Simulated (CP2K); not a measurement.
# GFN2-xTB run of GaBr (SMILES [Ga][Br])

What is the energy change on altering one bond length of GaBr at GFN2-xTB? 

The results are computed with CP2K 2026.2.

6 further runs of the same task are left out: 3 that didn't finish, 3 set aside as unsound or not needed.

## 1. Starting point

The species is GaBr (2 atoms), meant as a singlet with charge 0. As SMILES, `[Ga][Br]`. The shape is that of a PBE0-D4/def2-TZVP optimisation.

Bond lengths: Ga1–Br2 2.374 Å.

## 2. A single-point energy at GFN2-xTB

File molecule.xyz:

```xyz
2

Ga     0.000000     0.000000     0.013830
Br     0.000000     0.000000     2.388120
```

File gas.inp:

```
&GLOBAL
    PROJECT_NAME gas
    RUN_TYPE ENERGY
    PRINT_LEVEL MEDIUM
&END GLOBAL

&FORCE_EVAL
    METHOD QUICKSTEP
    &DFT
        &QS
            METHOD XTB
            EPS_DEFAULT 1.0E-10
            &XTB
                GFN_TYPE TBLITE
                &TBLITE
                    METHOD GFN2
                &END TBLITE
                CHECK_ATOMIC_CHARGES F
            &END XTB
        &END QS
        &POISSON
            PERIODIC NONE
            POISSON_SOLVER ANALYTIC
        &END POISSON
        &SCF
            SCF_GUESS ATOMIC
            EPS_SCF 1.0E-06
            MAX_SCF 150
            ADDED_MOS 4
            &DIAGONALIZATION
                ALGORITHM STANDARD
            &END DIAGONALIZATION
            &MIXING
                METHOD DIRECT_P_MIXING
                ALPHA 0.4
            &END MIXING
        &END SCF
        &PRINT
            &MOMENTS
                PERIODIC F
                REFERENCE COM
                MAX_MOMENT 1
            &END MOMENTS
            &MO ON
                ENERGIES T
                OCCUPATION_NUMBERS T
                NDIGITS 6
                &EACH
                    QS_SCF 0
                &END EACH
                ADD_LAST NUMERIC
            &END MO
            &HIRSHFELD OFF
            &END HIRSHFELD
        &END PRINT
    &END DFT
    &SUBSYS
        &CELL
            ABC 10 10 12.4
            PERIODIC NONE
        &END CELL
        &TOPOLOGY
            COORD_FILE_NAME molecule.xyz
            COORD_FILE_FORMAT XYZ
            &CENTER_COORDINATES
            &END CENTER_COORDINATES
        &END TOPOLOGY
    &END SUBSYS
&END FORCE_EVAL
```

Started as:

```sh
$ OMP_NUM_THREADS=1 cp2k.psmp -i gas.inp > gas.out 2>&1
```

The log of the run:

```text
CP2K| version string:                                       CP2K version 2026.2
[...]
 GLOBAL| Method name                                                        CP2K
[...]
 GLOBAL| Run type                                                         ENERGY
[...]
                             - Atoms:                                          2
[...]
                             - Spherical basis functions:                     18
[...]
 Number of electrons:                                                         10
[...]
  *** SCF run converged in    13 steps ***
[...]
  Fermi energy:                                                -0.23302022522454
[...]
 TB_DIPOLE| Moment [Debye]          0.00000000       0.00000000      -3.44355420
 TB_DIPOLE| Derivative [a.u.]       0.00000000       0.00000000       0.00000000
[...]
 ENERGY| Total FORCE_EVAL ( QS ) energy [hartree]             -5.367029641239661
[...]
```

Wall time 0.22 s (1 thread of Arm Neoverse V2, shared host).

## 3. The distorted shape at the same level

File molecule.xyz:

```xyz
2

Ga     0.000000     0.000000    -0.342280
Br     0.000000     0.000000     2.388120
```

File mol.inp:

```
&global
    project_name mol
    run_type ENERGY
    print_level MEDIUM
&end

&force_eval
    method QS
    &dft
        charge 0
        multiplicity 1
        &qs
            method XTB
            eps_default 1.0E-10
            &xtb
                gfn_type TBLITE
                &tblite
                    method GFN2
                &end
                check_atomic_charges F
            &end
        &end
        ! cluster boundary conditions
        &poisson
            periodic NONE
            poisson_solver ANALYTIC
        &end
        ! SCF settings
        &scf
            scf_guess ATOMIC
            eps_scf 1.0E-06
            max_scf 150
            added_mos 4
            &diagonalization
                algorithm STANDARD
            &end
            &mixing
                method DIRECT_P_MIXING
                alpha 0.4
            &end
        &end
        &print
            &moments
                periodic F
                reference COM
                max_moment 1
            &end
            &mo ON
                energies T
                occupation_numbers T
                ndigits 6
                &each
                    qs_scf 0
                &end
                add_last NUMERIC
            &end
            &hirshfeld OFF
            &end
        &end
    &end
    ! atoms, cell and kinds
    &subsys
        &cell
            abc [angstrom] 10 10 12.7
            periodic NONE
        &end
        &topology
            coord_file_name molecule.xyz
            coord_file_format XYZ
            &center_coordinates
            &end
        &end
    &end
&end
```

Started as:

```sh
$ OMP_NUM_THREADS=1 cp2k.psmp -i mol.inp -o mol.out
```

The log of the run:

```text
CP2K| version string:                                       CP2K version 2026.2
[...]
 GLOBAL| Method name                                                        CP2K
[...]
 GLOBAL| Run type                                                         ENERGY
[...]
                             - Atoms:                                          2
[...]
                             - Spherical basis functions:                     18
[...]
 Number of electrons:                                                         10
[...]
  *** SCF run converged in    19 steps ***
[...]
  Fermi energy:                                                -0.25718953379328
[...]
 TB_DIPOLE| Moment [Debye]          0.00000000       0.00000000      -5.42972364
 TB_DIPOLE| Derivative [a.u.]       0.00000000       0.00000000       0.00000000
[...]
 ENERGY| Total FORCE_EVAL ( QS ) energy [hartree]             -5.355683163160782
[...]
```

Wall time 0.22 s (1 thread of Arm Neoverse V2, shared host).

## 4. What came out

At GFN2-xTB:

```
                                                           quantity         value
                                          first shape: total energy   -5.36703 Eh
             first shape: dipole moment (from atomic charges alone)        3.44 D
                                           first shape: HOMO energy     -10.57 eV
                                           first shape: LUMO energy      -5.41 eV
                                         first shape: HOMO–LUMO gap       5.16 eV
                                     first shape: dispersion energy  -2.31 kJ/mol
                                      distorted shape: total energy   -5.35568 Eh
         distorted shape: dipole moment (from atomic charges alone)        5.43 D
                                       distorted shape: HOMO energy     -10.08 eV
                                       distorted shape: LUMO energy      -6.07 eV
                                     distorted shape: HOMO–LUMO gap       4.01 eV
                                 distorted shape: dispersion energy  -2.32 kJ/mol
energy change with the Ga1–Br2 bond stretched from 2.374 to 2.730 Å      0.309 eV
```

With the Ga1–Br2 bond stretched from 2.374 to 2.730 Å the energy rises by 0.31 eV (29.8 kJ/mol). The first shape isn't relaxed at this level, so the change isn't measured from a minimum. The dipole (first shape) comes from point charges on the atoms alone, without atomic dipoles, so it is partial. The dipole (distorted shape) comes from point charges on the atoms alone, without atomic dipoles, so it is partial.
